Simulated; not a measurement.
**H + KCl (KHCl) radical: an exchange reaction of three atoms**

How does the energy of H + KCl (the system H + ClK), spin multiplicity 2 change over two coordinates at once? A grid of runs gives the map.

Method: UKS PBE0-D4/def2-SVPD; program: unnamed code.

### 1 Reference: H radical by itself, as typed

Contents of input.yaml:

```yaml
crystal:
  periodic: [false, false, false]
  atoms:
    - { symbol: H, position_ang: [0.0, 0.0, 0.0] }
magnetization:
  spin_polarized: true
  initial_magnetization: 1
basis:
  gaussian: { orbitals: def2-SVPD }
hamiltonian:
  xc: pbe0
```

On the command line:

```bash
> dft run input.yaml --threads 1 --pin off --max-ram 2560MiB --backend cpu --events-out ev --progress --plain --runs-dir out
```

Standard output:

```text
Warning: RAYON_NUM_THREADS=1 ignored (pool sized by the plan → 1); use --threads N
Engine: dft, aarch64-unknown-linux-gnu
Functional definition: PBE0
  parameter a = 0.25
  parameter kappa = 0.804
  parameter beta = 0.06672455060314922
  exchange = (1 - a)*pbe_x(kappa = kappa, mu = beta*pi^2/3) + a*exact_x
  correlation = pbe_c(beta = beta)
45 factors; their error is unknown
mean field evaluation 1: about -13.6124 eV, gradient 3.3e-1 eV
mean field evaluation 2: about -13.6138 eV, gradient 2.0e-2 eV
mean field evaluation 4: about -13.6136 eV, gradient 2.1e-5 eV
mean field -13.61358885 eV, -0.5002901627 hartree, gradient 2.2e-5 eV, S^2 0.750000; 0 other end points of the search recorded, 0 dependent functions left out
reference -13.61360673 eV, -0.5002908195 hartree; 1, 0 occupied and 7, 8 virtual orbitals, 45 factors
Total energy: -13.61360673 eV, -0.5002908195 hartree
```

Run time: 0.08 s. Hardware: 1 thread of Arm Neoverse V1, shared host; peak memory 0.057 GiB.

### 2 Reference run: KCl, relaxed

Contents of input.yaml:

```yaml
crystal:
  periodic: [false, false, false]
  atoms:
    - { symbol: K, position_ang: [0.0, 0.0, 0.0] }
    - { symbol: Cl, position_ang: [3.05, 0.0, 0.0] }
basis:
  gaussian: { orbitals: def2-SVPD }
hamiltonian:
  xc: pbe0
  dispersion: d4
output:
  forces: true
relax:
  f_tol: 0.003
  max_steps: 120
```

On the command line:

```bash
> dft run input.yaml --threads 1 --pin off --max-ram 2560MiB --backend cpu --events-out ev --progress --plain --runs-dir out
```

Standard output, cut to the lines that bear on the results:

```text
Warning: RAYON_NUM_THREADS=1 ignored (pool sized by the plan → 1); use --threads N
[...]
[... 1 set-up line as earlier in the session ...]
[...]
543 factors; integrals over basis functions are off by at most 2.0e-4 eV
[...]
mean field -28834.83711459 eV, -1059.6607190066 hartree, gradient 5.5e-5 eV, S^2 0.000000; 0 other end points of the search recorded, 0 dependent functions left out
[...]
reference -28834.83714876 eV, -1059.6607202622 hartree; 18, 18 occupied and 36, 36 virtual orbitals, 543 factors
relax step   1: F+E_penalty+E_count = -28834.85552108 eV  Δ(F+E_penalty+E_count) = +0.000e0 eV  max|allowed force component| = 9.637e-1 eV/Å  Δτ_max = 0.0000 Å  (23 SCF iters, accepted)
[...]
relax step   6: F+E_penalty+E_count = -28835.05689101 eV  Δ(F+E_penalty+E_count) = -2.502e-3 eV  max|allowed force component| = 2.333e-2 eV/Å  Δτ_max = 0.0177 Å  (29 SCF iters, accepted)
[...]
relax step   7: F+E_penalty+E_count = -28835.05694429 eV  Δ(F+E_penalty+E_count) = -5.328e-5 eV  max|allowed force component| = 9.078e-4 eV/Å  Δτ_max = 0.0024 Å  (19 SCF iters, accepted)
543 factors; integrals over basis functions are off by at most 2.7e-4 eV
[...]
mean field -28835.03880244 eV, -1059.6681308984 hartree, gradient 8.0e-5 eV, S^2 0.000000; 1 other end points of the search recorded, 0 dependent functions left out
[...]
reference -28835.03883637 eV, -1059.6681321451 hartree; 18, 18 occupied and 36, 36 virtual orbitals, 543 factors
Total energy: -28835.05697821 eV, -1059.6687988457 hartree
Atom 0 at     0.170157    -0.000000     0.000000 Å, force    -0.000908     0.000000     0.000000 eV/Å
Atom 1 at     2.879843     0.000000    -0.000000 Å, force     0.000908    -0.000000     0.000000 eV/Å
Dipole moment:    -2.208304    -0.000000     0.000000 e Å
```

Run time: 12 s. Hardware: 1 thread of Arm Neoverse V1, shared host; peak memory 0.11 GiB.

Along the way: (the energy doesn't fall at every step)

```tsv
step	energy from step 1 (eV)	largest force component (eV/Å)
1	0.0000	0.9637
2	-0.1206	0.7196
3	-0.0819	1.4095
4	-0.1906	0.3073
5	-0.1989	0.1686
6	-0.2014	0.0233
7	-0.2014	0.0009
```

The bond:

```tsv
bond	before (Å)	after (Å)	change (Å)
K1–Cl2	3.050	2.710	-0.340
```

### 3 Setting up the map

The axes are (1) distance H1–K2: 12 values from 1.872 to 3.872 Å; (2) distance K2–Cl3: 12 values from 2.440 to 4.440 Å.

Nothing else is relaxed (the angle H1–K2–Cl3 is fixed at 180 degrees). Energies count from H far from the relaxed KCl (each part in its own basis). Points are written as (first, second).

Of the runs on the grid, 3 are shown in the steps below; the others differ only in the two coordinates.

### 4 Point (2.782 Å, 4.207 Å)

Contents of input.yaml:

```yaml
crystal:
  periodic: [false, false, false]
  atoms:
    - { symbol: H, position_ang: [-2.782, 0.0, 0.0] }
    - { symbol: K, position_ang: [0.0, 0.0, 0.0] }
    - { symbol: Cl, position_ang: [4.207, 0.0, 0.0] }
magnetization:
  spin_polarized: true
  initial_magnetization: 1
basis:
  gaussian: { orbitals: def2-SVPD }
hamiltonian:
  xc: pbe0
  dispersion: d4
output:
  forces: true
```

On the command line:

```bash
> dft run input.yaml --threads 1 --pin off --max-ram 2560MiB --backend cpu --events-out ev --progress --plain --runs-dir out
```

Standard output, cut to the lines that bear on the results:

```text
Warning: RAYON_NUM_THREADS=1 ignored (pool sized by the plan → 1); use --threads N
[...]
[... 1 set-up line as earlier in the session ...]
[...]
583 factors; integrals over basis functions are off by at most 6.9e-4 eV
[...]
mean field -28847.34874952 eV, -1060.1205131095 hartree, gradient 3.8e-6 eV, S^2 0.768555; 14 other end points of the search recorded, 0 dependent functions left out
[...]
reference -28847.34879628 eV, -1060.1205148279 hartree; 19, 18 occupied and 43, 44 virtual orbitals, 583 factors
WARN: the results are in doubt because the forces break the atoms' symmetry
Total energy: -28847.40670545 eV, -1060.1226429507 hartree
Atom 0 at    -2.782000     0.000000     0.000000 Å, force    -0.126059    -0.000029     0.000441 eV/Å
Atom 1 at     0.000000     0.000000     0.000000 Å, force     0.745745     0.000048    -0.000732 eV/Å
Atom 2 at     4.207000     0.000000     0.000000 Å, force    -0.619686    -0.000019     0.000291 eV/Å
Dipole moment:    -2.410087    -0.000191     0.002911 e Å
In doubt: the forces break the atoms' symmetry
```

Wall time 21 s (1 thread of Arm Neoverse V1, shared host); peak memory 0.16 GiB.

Energy on the map's scale: 122 kJ/mol.

### 5 The run at (3.413 Å, 2.658 Å)

Contents of input.yaml:

```yaml
crystal:
  periodic: [false, false, false]
  atoms:
    - { symbol: H, position_ang: [-3.413, 0.0, 0.0] }
    - { symbol: K, position_ang: [0.0, 0.0, 0.0] }
    - { symbol: Cl, position_ang: [2.658, 0.0, 0.0] }
magnetization:
  spin_polarized: true
  initial_magnetization: 1
basis:
  gaussian: { orbitals: def2-SVPD }
hamiltonian:
  xc: pbe0
  dispersion: d4
output:
  forces: true
```

On the command line:

```bash
> dft run input.yaml --threads 1 --pin off --max-ram 2560MiB --backend cpu --events-out ev --progress --plain --runs-dir out
```

Standard output, cut to the lines that bear on the results:

```text
Warning: RAYON_NUM_THREADS=1 ignored (pool sized by the plan → 1); use --threads N
[...]
[... 1 set-up line as earlier in the session ...]
[...]
583 factors; integrals over basis functions are off by at most 6.8e-4 eV
[...]
mean field -28848.66724846 eV, -1060.1689670520 hartree, gradient 1.6e-5 eV, S^2 0.750023; 0 other end points of the search recorded, 0 dependent functions left out
[...]
reference -28848.66729867 eV, -1060.1689688972 hartree; 19, 18 occupied and 43, 44 virtual orbitals, 583 factors
Total energy: -28848.69949011 eV, -1060.1701519107 hartree
Atom 0 at    -3.413000     0.000000     0.000000 Å, force     0.002738     0.000000     0.000000 eV/Å
Atom 1 at     0.000000     0.000000     0.000000 Å, force    -0.301589    -0.000000    -0.000000 eV/Å
Atom 2 at     2.658000     0.000000     0.000000 Å, force     0.298851     0.000000     0.000000 eV/Å
Dipole moment:    -2.195685    -0.000000    -0.000000 e Å
```

Wall time 3.6 s (1 thread of Arm Neoverse V1, shared host); peak memory 0.15 GiB.

Energy on the map's scale: −2.8 kJ/mol.

### 6 Grid point (1.961 Å, 2.440 Å)

Contents of input.yaml:

```yaml
crystal:
  periodic: [false, false, false]
  atoms:
    - { symbol: H, position_ang: [-1.961, 0.0, 0.0] }
    - { symbol: K, position_ang: [0.0, 0.0, 0.0] }
    - { symbol: Cl, position_ang: [2.44, 0.0, 0.0] }
magnetization:
  spin_polarized: true
  initial_magnetization: 1
basis:
  gaussian: { orbitals: def2-SVPD }
hamiltonian:
  xc: pbe0
  dispersion: d4
output:
  forces: true
```

On the command line:

```bash
> dft run input.yaml --threads 1 --pin off --max-ram 2560MiB --backend cpu --events-out ev --progress --plain --runs-dir out
```

Standard output, cut to the lines that bear on the results:

```text
Warning: RAYON_NUM_THREADS=1 ignored (pool sized by the plan → 1); use --threads N
[...]
[... 1 set-up line as earlier in the session ...]
[...]
583 factors; integrals over basis functions are off by at most 1.5e-3 eV
[...]
mean field -28847.91690275 eV, -1060.1413923556 hartree, gradient 1.7e-5 eV, S^2 0.753939; 0 other end points of the search recorded, 0 dependent functions left out
[...]
reference -28847.91695159 eV, -1060.1413941506 hartree; 19, 18 occupied and 43, 44 virtual orbitals, 583 factors
Total energy: -28847.94374394 eV, -1060.1423787511 hartree
Atom 0 at    -1.961000     0.000000     0.000000 Å, force    -1.643079     0.000000     0.000000 eV/Å
Atom 1 at     0.000000     0.000000     0.000000 Å, force    -0.494672    -0.000000    -0.000000 eV/Å
Atom 2 at     2.440000     0.000000     0.000000 Å, force     2.137751    -0.000000     0.000000 eV/Å
Dipole moment:    -1.608125    -0.000000    -0.000000 e Å
```

Run time: 3.5 s. Hardware: 1 thread of Arm Neoverse V1, shared host; peak memory 0.15 GiB.

Energy on the map's scale: 70 kJ/mol.

### 7 The map

144 points were computed. Energies in kJ/mol, from H far from the relaxed KCl (each part in its own basis):

```
distance K2–Cl3 (Å) ↓, distance H1–K2 (Å) →  1.872  1.961  2.090  2.241  2.409  2.590  2.782  2.983  3.194  3.413  3.639  3.872
                                      4.440    189    171    152    141    136    135    135    137    141    145    147    148
                                      4.207    178    159    141    129    124    123    122    122    125    126    127    128
                                      3.981    164    146    128    116    110    109    108    106    105    105    106    107
                                      3.762    149    131    112    100     94     92     91     88     85     85     85     86
                                      3.551    132    114     96     83     76     73     71     68     66     65     66     66
                                      3.350    113     95     77     65     57     53     50     48     46     46     46     47
                                      3.158     95     77     59     46     38     33     29     27     26     26     26     27
                                      2.977     78     61     43     30     21     16     12     11     10      9     10     10
                                      2.809     67     50     32     19     10      5      2      0     −1     −1     −1     −1
                                      2.658     65     48     30     18      9      4      0     −2     −3     −3     −3     −2
                                      2.529     73     56     39     26     18     13     10      8      7      7      7      7
                                      2.440     86     70     53     41     33     28     25     23     22     22     22     23
```

On the same grid, dipole moment (D):

```csv
"distance K2–Cl3 (Å) ↓, distance H1–K2 (Å) →",1.872,1.961,2.090,2.241,2.409,2.590,2.782,2.983,3.194,3.413,3.639,3.872
4.440,9.2,9.1,9.1,9.3,9.7,10.4,11.3,12.3,13.6,15.4,19.5,19.4
4.207,9.4,9.3,9.3,9.5,10.0,10.7,11.6,12.7,14.4,18.3,18.3,18.3
3.981,9.6,9.5,9.6,9.8,10.3,11.0,12.1,13.7,17.2,17.2,17.2,17.1
3.762,9.7,9.7,9.9,10.2,10.8,11.7,13.1,16.1,16.1,16.1,16.0,16.0
3.551,9.9,9.9,10.1,10.5,11.2,12.4,14.9,15.0,15.0,15.0,15.0,15.0
3.350,10.0,10.1,10.3,10.8,11.7,13.5,13.9,14.0,14.0,14.0,14.0,13.9
3.158,10.0,10.1,10.4,11.0,12.1,12.8,13.0,13.0,13.0,13.0,13.0,13.0
2.977,9.7,9.9,10.3,10.9,11.6,12.0,12.1,12.1,12.1,12.1,12.1,12.1
2.809,9.3,9.4,9.8,10.3,10.9,11.1,11.3,11.3,11.3,11.3,11.3,11.2
2.658,8.6,8.8,9.2,9.7,10.1,10.4,10.5,10.5,10.6,10.5,10.5,10.5
2.529,8.0,8.2,8.6,9.0,9.4,9.7,9.9,9.9,9.9,9.9,9.9,9.9
2.440,7.5,7.7,8.1,8.5,8.9,9.3,9.4,9.5,9.5,9.5,9.5,9.5
```

### 8 Outcome

| quantity | value |
| --- | --- |
| lowest point | (3.413 Å, 2.658 Å), −2.8 kJ/mol |
| highest computed point | (1.872 Å, 4.440 Å), 192 kJ/mol above the lowest |
| dipole moment (D) | 7.5 at (1.872 Å, 2.440 Å) to 19.5 at (3.639 Å, 4.440 Å); 10.5 at the lowest point |
| time for the whole task | 26 min on 1 thread, shared host |

What this shows: The lowest computed point is at (3.413 Å, 2.658 Å), −2.8 kJ/mol from H far from the relaxed KCl (each part in its own basis). The highest computed point, (1.872 Å, 4.440 Å), lies 192 kJ/mol above the lowest. Round the minimum the two coordinates are nearly uncoupled.
